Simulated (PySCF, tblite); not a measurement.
**C₂H₄B₂O: infrared bands, NMR shifts, spin-spin couplings, electronic excitations, core binding energies and K edges in gas and solvents**

Aim: compute the infrared bands, NMR shifts, spin-spin couplings, electronic excitations, core binding energies and K edges of C₂H₄B₂O (`BOBC#C`), and see what a dielectric continuum does where one was used.

Programs: tblite 0.8.0 and PySCF 2.14.0, with density-fitted response routines of our own. Each step states its level of theory. These are calculated values for one molecule, in the gas phase or a continuum, unless marked as measured. Atoms are numbered from 0 throughout.

### Step 1. The starting structure

9 atoms, charge 0, multiplicity 1; geometry from: force field or distance geometry start.

Bonds of the start (Å): B0–O1 1.47, O1–B2 1.47, B2–C3 1.52, C3–C4 1.21, B0–H5 1.18, B0–H6 1.19, B2–H7 1.19, C4–H8 1.06.

### Step 2. Optimising the geometry with GFN2-xTB

Job settings and geometry (Å):

```
{"job": {"kind": "relax", "xc": "GFN2-xTB", "basis": "xTB"}, "charge": 0, "multiplicity": 1}
B     -1.817300    -0.438700     0.350700
O     -1.146100     0.009700    -0.874300
B      0.016100     0.787200    -0.405600
C      1.392500     0.145900    -0.302200
C      2.479100    -0.375800    -0.195300
H     -1.558600    -1.477800     0.838100
H     -2.699900     0.218000     0.805100
H     -0.092000     1.964800    -0.265600
H      3.439700    -0.827500    -0.121700
```

Run with:

```sh
> OMP_NUM_THREADS=1 python probes_run.py task.json out
```

This one command runs all jobs of the session in turn.

What it wrote:

```text
step      E/eV     max force
  0    -348.54724    4.237
  1    -348.88371    2.861
  2    -349.03055    2.367
  3    -349.08346    2.863
  4    -349.13092    1.068
  5    -349.15979    0.489
  6    -349.18450    0.391
  7    -349.20708    0.421
  8    -349.24849    0.481
  9    -349.29661    0.614
 10    -349.33698    0.806
 11    -349.37492    0.792
 12    -349.42099    0.533
 13    -349.45313    0.456
 14    -349.47323    0.371
 15    -349.48457    0.339
 16    -349.48996    0.177
 17    -349.49254    0.242
 18    -349.49551    0.188
 19    -349.50189    0.299
 20    -349.50930    0.354
 21    -349.51738    0.335
 22    -349.52547    0.242
 23    -349.53717    0.288
 24    -349.55008    0.283
 25    -349.56057    0.342
 26    -349.56638    0.375
 27    -349.57320    0.389
 28    -349.58034    0.323
 29    -349.58998    0.284
 30    -349.59406    0.274
 31    -349.61229    0.489
 32    -349.64045    0.819
 33    -349.67259    0.849
 34    -349.74978    1.294
 35    -349.76953    1.162
 36    -349.83506    0.785
 37    -349.88968    0.770
 38    -349.95197    0.889
 39    -349.99736    0.804
 40    -350.01878    0.746
 41    -350.03805    0.371
 42    -350.04631    0.369
 43    -350.06580    0.365
 44    -350.10342    0.431
 45    -350.12343    0.431
 46    -350.14256    0.469
 47    -350.16915    0.584
 48    -350.19274    0.782
 49    -350.20698    0.553
 50    -350.21503    0.326
 51    -350.22009    0.310
 52    -350.22450    0.173
 53    -350.22879    0.195
 54    -350.23257    0.152
 55    -350.23534    0.161
 56    -350.23769    0.150
 57    -350.24001    0.223
 58    -350.24197    0.115
 59    -350.24328    0.137
 60    -350.24414    0.063
 61    -350.24448    0.036
 62    -350.24463    0.052
 63    -350.24473    0.023
 64    -350.24480    0.018
 65    -350.24483    0.024
 66    -350.24485    0.023
 67    -350.24488    0.016
 68    -350.24493    0.018
 69    -350.24496    0.015
 70    -350.24497    0.016
 71    -350.24498    0.014
 72    -350.24499    0.010
```

Along the way: (not every step is listed)

| step | energy from step 0 (eV) | largest force (eV/Å) |
| --- | --- | --- |
| 0 | 0.0000 | 4.2373 |
| 1 | -0.3365 | 2.8605 |
| 2 | -0.4833 | 2.3667 |
| 3 | -0.5362 | 2.8630 |
| 4 | -0.5837 | 1.0679 |
| 5 | -0.6125 | 0.4892 |
| 6 | -0.6373 | 0.3907 |
| 7 | -0.6598 | 0.4210 |
| 8 | -0.7013 | 0.4815 |
| 13 | -0.9059 | 0.4559 |
| 18 | -0.9483 | 0.1881 |
| 23 | -0.9899 | 0.2880 |
| 28 | -1.0331 | 0.3235 |
| 33 | -1.1254 | 0.8492 |
| 38 | -1.4047 | 0.8885 |
| 43 | -1.5186 | 0.3650 |
| 48 | -1.6455 | 0.7818 |
| 53 | -1.6816 | 0.1951 |
| 58 | -1.6947 | 0.1153 |
| 63 | -1.6975 | 0.0234 |
| 67 | -1.6976 | 0.0160 |
| 68 | -1.6977 | 0.0181 |
| 69 | -1.6977 | 0.0154 |
| 70 | -1.6977 | 0.0158 |
| 71 | -1.6977 | 0.0141 |
| 72 | -1.6977 | 0.0096 |

Close pairs (by a distance rule), those that changed most:

| bond | before (Å) | after (Å) | change (Å) |
| --- | --- | --- | --- |
| B0–O1 | 1.467 | 1.293 | -0.174 |
| O1–B2 | 1.475 | 1.302 | -0.173 |
| C4–H8 | 1.064 | 1.052 | -0.012 |
| B0–H6 | 1.190 | 1.181 | -0.009 |
| B2–H7 | 1.191 | 1.183 | -0.008 |
| B2–C3 | 1.522 | 1.530 | +0.008 |
| C3–C4 | 1.210 | 1.203 | -0.007 |
| B0–H5 | 1.177 | 1.181 | +0.004 |

The next job starts from the end point, and lists it.

### Step 3. Vibrational analysis with GFN2-xTB

Job settings and geometry (Å):

```
{"job": {"kind": "ir", "xc": "GFN2-xTB", "basis": "xTB"}, "charge": 0, "multiplicity": 1}
B     -1.975822    -0.471029     0.428162
O     -0.910932     0.211187     0.156903
B      0.171734     0.882474    -0.113181
C      1.499488     0.158968    -0.343452
C      2.547208    -0.401916    -0.529555
H     -2.244240    -0.707189     1.553653
H     -2.671254    -0.840308    -0.452045
H      0.131246     2.062413    -0.181838
H      3.466134    -0.888607    -0.689349
```

What it wrote:

```text
mode    cm-1     km/mol
  1     105.7      0.10
  2     197.0      0.16
  3     223.7      0.79
  4     231.7      0.61
  5     436.1      2.80
  6     480.4      3.84
  7     670.9     22.29
  8     677.1      1.82
  9     773.0     87.95
 10     861.8     43.81
 11     882.1     83.42
 12     948.4     48.16
 13     982.5      7.14
 14    1145.1    149.96
 15    1252.6     17.60
 16    1623.4    302.05
 17    2214.9     29.75
 18    2520.3    192.80
 19    2533.6    151.97
 20    2539.4    181.99
 21    3359.9      0.89
```

Which atoms move in the most intense modes:

| cm⁻¹ | km/mol | atoms |
| --- | --- | --- |
| 773 | 88.0 | H7 51 %, B2 30 %, H8 12 % |
| 882 | 83.4 | H6 35 %, H5 35 %, B0 25 % |
| 948 | 48.2 | H6 35 %, H5 35 %, B0 21 % |
| 1145 | 150.0 | B2 28 %, H7 24 %, H5 20 %, H6 20 % |
| 1623 | 302.1 | O1 58 %, B0 22 %, B2 19 % |
| 2520 | 192.8 | H7 90 % |
| 2534 | 152.0 | H6 53 %, H5 40 % |
| 2539 | 182.0 | H5 51 %, H6 38 %, B0 11 % |

### Step 4. Relaxing the molecule at PBE0-D3(BJ)/def2-SVP

Job settings and geometry (Å):

```
{"job": {"xc": "PBE0", "basis": "def2-SVP", "d3": "d3bj", "grid": 1, "shake": 0.01, "kind": "geom"}, "charge": 0, "multiplicity": 1}
B     -1.955410    -0.496590     0.432340
O     -0.916610     0.206660     0.154750
B      0.151530     0.880150    -0.121830
C      1.532720     0.161230    -0.346980
C      2.544400    -0.408600    -0.540110
H     -2.248150    -0.702370     1.551270
H     -2.661680    -0.842310    -0.451800
H      0.146700     2.067860    -0.186890
H      3.464310    -0.883200    -0.670000
```

What it wrote:

```text
step   0  E = -203.13115934  max force = 0.098316
step   1  E = -203.14186771  max force = 0.011850
step   2  E = -203.14173946  max force = 0.005581
step   3  E = -203.14212529  max force = 0.002700
step   4  E = -203.14217407  max force = 0.002076
step   5  E = -203.14219552  max force = 0.000674
step   6  E = -203.14220133  max force = 0.000404
optimisation converged
```

It took 26 s on 1 thread of Arm Neoverse N1, shared host; peak memory 0.36 GiB.

Relaxation path: (the energy doesn't fall at every step)

| step | energy from step 0 (eV) | largest force component (eV/Å) |
| --- | --- | --- |
| 0 | 0.0000 | 5.0556 |
| 1 | -0.2914 | 0.6094 |
| 2 | -0.2879 | 0.2870 |
| 3 | -0.2984 | 0.1388 |
| 4 | -0.2997 | 0.1068 |
| 5 | -0.3003 | 0.0347 |
| 6 | -0.3005 | 0.0208 |

Close pairs (by a distance rule), those that changed most:

| bond | before (Å) | after (Å) | change (Å) |
| --- | --- | --- | --- |
| B0–O1 | 1.285 | 1.333 | +0.048 |
| O1–B2 | 1.293 | 1.337 | +0.045 |
| B2–C3 | 1.573 | 1.530 | -0.043 |
| C3–C4 | 1.177 | 1.217 | +0.040 |
| B0–H5 | 1.175 | 1.210 | +0.035 |
| C4–H8 | 1.043 | 1.076 | +0.032 |
| B0–H6 | 1.183 | 1.210 | +0.027 |
| B2–H7 | 1.190 | 1.208 | +0.019 |

The next job starts from the end point, and lists it.

| at the end point | value |
| --- | --- |
| point group (found at 0.08 Å tolerance) | Cs |
| rotational constants (GHz, main isotopes) | 21.672, 2.544, 2.324 |
| dipole moment (D) | 0.81 |

### Step 5. NMR shieldings: PBE0/pcSseg-1

Job settings and geometry (Å):

```
{"job": {"kind": "nmr", "xc": "PBE0", "basis": "pcSseg-1"}, "charge": 0, "multiplicity": 1}
B     -1.648360    -0.136340     0.581737
O     -0.552874     0.562643     0.284701
B      0.570671     1.218759    -0.024599
C      1.863681     0.446052    -0.295612
C      2.913745    -0.131924    -0.508301
H     -1.880044    -0.379150     1.744024
H     -2.370550    -0.493482    -0.320862
H      0.538780     2.425470    -0.080112
H      3.839289    -0.645908    -0.698993
```

With the program's defaults for keys left out, this is: GIAO PBE0/pcSseg-1 NMR shielding, non-relativistic, gas phase.

What it wrote:

```text
coarse grid: 7912 points
cycle   1  E = -203.1538587139  dE =  4.846e-01  |g| = 6.078e-01  |ddm| = 2.607e+00
cycle   2  E = -203.0186299185  dE =  1.352e-01  |g| = 1.035e+00  |ddm| = 9.726e-01
cycle   3  E = -203.2214862842  dE = -2.029e-01  |g| = 1.410e-01  |ddm| = 6.347e-01
cycle   4  E = -203.2255458653  dE = -4.060e-03  |g| = 6.141e-02  |ddm| = 1.359e-01
cycle   5  E = -203.2262637574  dE = -7.179e-04  |g| = 3.319e-02  |ddm| = 5.564e-02
cycle   6  E = -203.2265358124  dE = -2.721e-04  |g| = 1.877e-03  |ddm| = 2.261e-02
cycle   7  E = -203.2265367929  dE = -9.805e-07  |g| = 3.850e-04  |ddm| = 2.109e-03
final grid: 77528 points
cycle   8  E = -203.2662280714  dE = -2.620e-05  |g| = 6.848e-03  |ddm| = 1.955e-02
cycle   9  E = -203.2662150757  dE =  1.300e-05  |g| = 1.114e-02  |ddm| = 1.004e-02
cycle  10  E = -203.2662373138  dE = -2.224e-05  |g| = 1.014e-03  |ddm| = 6.162e-03
cycle  11  E = -203.2662375390  dE = -2.251e-07  |g| = 4.782e-04  |ddm| = 1.110e-03
cycle  12  E = -203.2662375927  dE = -5.369e-08  |g| = 1.317e-04  |ddm| = 3.517e-04
cycle  13  E = -203.2662375965  dE = -3.863e-09  |g| = 3.142e-05  |ddm| = 1.030e-04
cycle  14  E = -203.2662375968  dE = -2.818e-10  |g| = 4.002e-06  |ddm| = 3.141e-05
converged SCF energy = -203.2662375968

GIAO shielding tensors (ppm)
atom      isotropic    diamagn.    paramagn.     s11        s22        s33       span
  0 B       57.456     195.944    -138.488      9.771     56.030    106.568     96.797
  1 O        1.446     391.181    -389.735   -135.175     63.951     75.562    210.737
  2 B       70.711     195.766    -125.055     36.283     66.400    109.449     73.166
  3 C       92.399     256.666    -164.267     -9.942     -3.703    290.843    300.785
  4 C       78.058     262.156    -184.098      2.989     21.350    209.835    206.846
  5 H       25.800      29.064      -3.264     25.374     25.783     26.244      0.871
  6 H       25.796      29.417      -3.621     25.372     25.788     26.227      0.855
  7 H       26.235      26.942      -0.707     24.298     25.690     28.717      4.419
  8 H       28.212      32.118      -3.906     24.446     24.562     35.628     11.182
```

Run time: 11 s. Hardware: 1 thread of Arm Neoverse N1, shared host; peak memory 0.49 GiB.

Shifts follow as δ = σ(reference) − σ, with reference shieldings (ppm) from runs at the same level and on the same kind of geometry: 1H TMS 31.27, 13C TMS 184.4, 17O H2O 334.6, 11B BF3·OEt2 100.7. The references are single molecules in the gas phase, so shifts against H2O, NH3, PH3, H3PO4 or CFCl3 are not on the usual liquid scales and can be off by tens of ppm. Atoms listed in one row are averaged.

| atoms | environment | σ (ppm) | δ (ppm) | δ scaled to CDCl3 |
| --- | --- | --- | --- | --- |
| C4 | terminal alkyne carbon | 78.1 | 106.3 | 102.8 |
| C3 | alkyne carbon | 92.4 | 92.0 | 88.8 |
| H5, H6 | hydrogen on a boron bonded to O | 25.80 | 5.47 | – |
| H7 | hydrogen on a boron bonded to C, O | 26.23 | 5.03 | – |
| H8 | hydrogen on a terminal alkyne carbon | 28.21 | 3.05 | 3.11 |
| B0 | boron bonded to O, 2 H | 57.5 | 43.3 | – |
| B2 | boron bonded to C, O, H | 70.7 | 30.0 | – |
| O1 | oxygen bonded to 2 B | 1.4 | 333.1 | – |

The scaled column applies a straight-line fit of computed shieldings to shifts measured in CDCl3 (root-mean-square error 0.21 ppm for H, 2.0 ppm for C).

Charges from the same density, by scheme (e):

| atoms | Mulliken | IAO | Hirshfeld | ESP fit |
| --- | --- | --- | --- | --- |
| B0 | 0.26 | 0.17 | 0.20 | 0.31 |
| O1 | -0.37 | -0.31 | -0.15 | -0.19 |
| B2 | 0.39 | 0.25 | 0.21 | 0.34 |
| C3 | -0.06 | -0.16 | -0.12 | -0.11 |
| C4 | -0.22 | -0.17 | -0.07 | -0.35 |

Mayer bond orders: B0–O1 1.19, O1–B2 1.17, B2–C3 1.02, C3–C4 2.53.

### Step 6. J couplings: B3LYP/pcJ-1

The job, as its differences from that of step 5:

```diff
@@ -1,2 +1,2 @@
-{"job": {"kind": "nmr", "xc": "PBE0", "basis": "pcSseg-1"}, "charge": 0, "multiplicity": 1}
+{"job": {"kind": "j", "xc": "B3LYP", "basis": "pcJ-1"}, "charge": 0, "multiplicity": 1}
 B     -1.648360    -0.136340     0.581737
```

With the program's defaults for keys left out, this is: B3LYP/pcJ-1 indirect spin-spin coupling, non-relativistic, gas phase.

What it wrote:

```text
coarse grid: 7912 points
cycle   1  E = -203.4310742944  dE =  4.422e-01  |g| = 6.943e-01  |ddm| = 2.590e+00
cycle   2  E = -203.2016798113  dE =  2.294e-01  |g| = 1.292e+00  |ddm| = 1.071e+00
cycle   3  E = -203.5125828362  dE = -3.109e-01  |g| = 1.816e-01  |ddm| = 7.549e-01
cycle   4  E = -203.5189031565  dE = -6.320e-03  |g| = 8.499e-02  |ddm| = 1.721e-01
cycle   5  E = -203.5201564474  dE = -1.253e-03  |g| = 5.077e-02  |ddm| = 7.477e-02
cycle   6  E = -203.5207857982  dE = -6.294e-04  |g| = 3.090e-03  |ddm| = 3.196e-02
cycle   7  E = -203.5207881382  dE = -2.340e-06  |g| = 6.051e-04  |ddm| = 2.966e-03
final grid: 77528 points
cycle   8  E = -203.5688121820  dE = -1.068e-04  |g| = 3.385e-03  |ddm| = 1.484e-02
cycle   9  E = -203.5688107444  dE =  1.438e-06  |g| = 3.649e-03  |ddm| = 5.169e-03
cycle  10  E = -203.5688134740  dE = -2.730e-06  |g| = 1.878e-03  |ddm| = 3.497e-03
cycle  11  E = -203.5688142635  dE = -7.895e-07  |g| = 6.982e-04  |ddm| = 1.506e-03
cycle  12  E = -203.5688143838  dE = -1.203e-07  |g| = 3.128e-05  |ddm| = 4.563e-04
cycle  13  E = -203.5688143840  dE = -2.227e-10  |g| = 1.687e-05  |ddm| = 4.136e-05
converged SCF energy = -203.5688143840

Indirect spin-spin couplings (Hz)
  i      j    bonds     total        FC       PSO       DSO        SD
  0 B    1 O    1    -24.721   -30.721     6.548    -0.085    -0.463
  0 B    2 B    2      6.217     6.451     0.073    -0.380     0.072
  0 B    3 C    3      0.899     0.914     0.070    -0.082    -0.003
  0 B    5 H    1    160.263   160.245    -1.059     0.608     0.469
  0 B    6 H    1    160.528   160.512    -1.061     0.608     0.469
  0 B    7 H    3      1.741     1.796     0.553    -0.625     0.018
  1 O    2 B    1    -31.258   -36.563     5.968    -0.114    -0.549
  1 O    3 C    2     -3.255    -3.445     0.106    -0.005     0.089
  1 O    4 C    3     -2.463    -2.135     0.197     0.037    -0.562
  1 O    5 H    2     -6.155    -7.024     0.799     0.143    -0.073
  1 O    6 H    2     -6.018    -6.885     0.794     0.144    -0.071
  1 O    7 H    2     -7.991    -8.678     0.655     0.126    -0.094
  1 O    8 H    4      1.491     1.300     0.022     0.146     0.022
  2 B    3 C    1    110.994   112.176    -1.697     0.247     0.269
  2 B    4 C    2     22.750    20.730     1.539    -0.156     0.637
  2 B    5 H    3      1.688     1.716     0.514    -0.570     0.027
  2 B    6 H    3      1.632     1.660     0.510    -0.566     0.027
  2 B    7 H    1    165.318   165.034    -1.091     0.880     0.494
  2 B    8 H    3      4.257     4.106     0.633    -0.545     0.063
  3 C    4 C    1    175.527   157.317     6.363     0.054    11.793
  3 C    5 H    4     -1.638    -1.626     0.142    -0.144    -0.011
  3 C    6 H    4     -1.649    -1.637     0.140    -0.142    -0.010
  3 C    7 H    2     17.652    17.799    -0.057    -0.108     0.019
  3 C    8 H    2     46.493    41.375     5.511    -1.195     0.802
  4 C    5 H    5      0.425     0.424     0.167    -0.170     0.003
  4 C    6 H    5      0.422     0.422     0.168    -0.170     0.003
  4 C    7 H    3      3.947     3.345     0.892    -0.365     0.075
  4 C    8 H    1    265.595   266.198    -1.610     0.314     0.693
  5 H    6 H    2     18.423    18.344     2.043    -2.071     0.107
  5 H    7 H    4     -2.230    -2.113     1.005    -1.129     0.007
  5 H    8 H    6     -0.588    -0.505     0.567    -0.647    -0.003
  6 H    7 H    4     -2.231    -2.114     1.005    -1.129     0.007
  6 H    8 H    6     -0.591    -0.507     0.567    -0.647    -0.003
  7 H    8 H    4     -1.240    -1.257     1.282    -1.315     0.050
```

Run time: 35 s. Hardware: 1 thread of Arm Neoverse N1, shared host; peak memory 0.74 GiB.

A choice of the couplings up to four bonds, sorted by the number of bonds, with means over like pairs; isotopes 11B, 13C, 1H, 17O:

| pair | bonds | J (Hz) | Fermi contact (Hz) |
| --- | --- | --- | --- |
| C4–H8 | 1 | 265.6 | 266.2 |
| C3–C4 | 1 | 175.5 | 157.3 |
| B2–H7 | 1 | 165.3 | 165.0 |
| B0–H5 | 1 | 160.4 | 160.4 |
| B2–C3 | 1 | 111.0 | 112.2 |
| O1–B2 | 1 | -31.3 | -36.6 |
| B0–O1 | 1 | -24.7 | -30.7 |
| C3–H8 | 2 | 46.5 | 41.4 |
| B2–C4 | 2 | 22.8 | 20.7 |
| H5–H6 | 2 | 18.4 | 18.3 |
| C3–H7 | 2 | 17.7 | 17.8 |
| O1–H7 | 2 | -8.0 | -8.7 |
| B0–B2 | 2 | 6.2 | 6.5 |
| O1–H5 | 2 | -6.1 | -7.0 |
| O1–C3 | 2 | -3.3 | -3.4 |
| B2–H8 | 3 | 4.3 | 4.1 |
| C4–H7 | 3 | 3.9 | 3.3 |
| O1–C4 | 3 | -2.5 | -2.1 |
| B0–H7 | 3 | 1.7 | 1.8 |
| B2–H5 | 3 | 1.7 | 1.7 |
| H5–H7 | 4 | -2.2 | -2.1 |
| C3–H5 | 4 | -1.6 | -1.6 |
| O1–H8 | 4 | 1.5 | 1.3 |
| H7–H8 | 4 | -1.2 | -1.3 |

Quadrupole couplings from the field gradients of the same density:

| atom | isotope | eQq/h (MHz) | η |
| --- | --- | --- | --- |
| O1 | 17O | -5.223 | 0.06 |
| B0 | 11B | 4.194 | 0.51 |
| B2 | 11B | 3.591 | 0.54 |

Joined with the shifts from before (PBE0/pcSseg-1, scaled to CDCl3 for protons on carbon, raw for the others), the couplings predict the line list below for 400 MHz. H–H couplings in it are scaled by factors fitted to measured ones, so they differ from the table. Couplings to quadrupolar nuclei are left out.

1H NMR δ 5.47 (br, 2H), 5.03 (br, 1H), 3.11 (s, 1H).

(Part 1 of 3 ends here.)
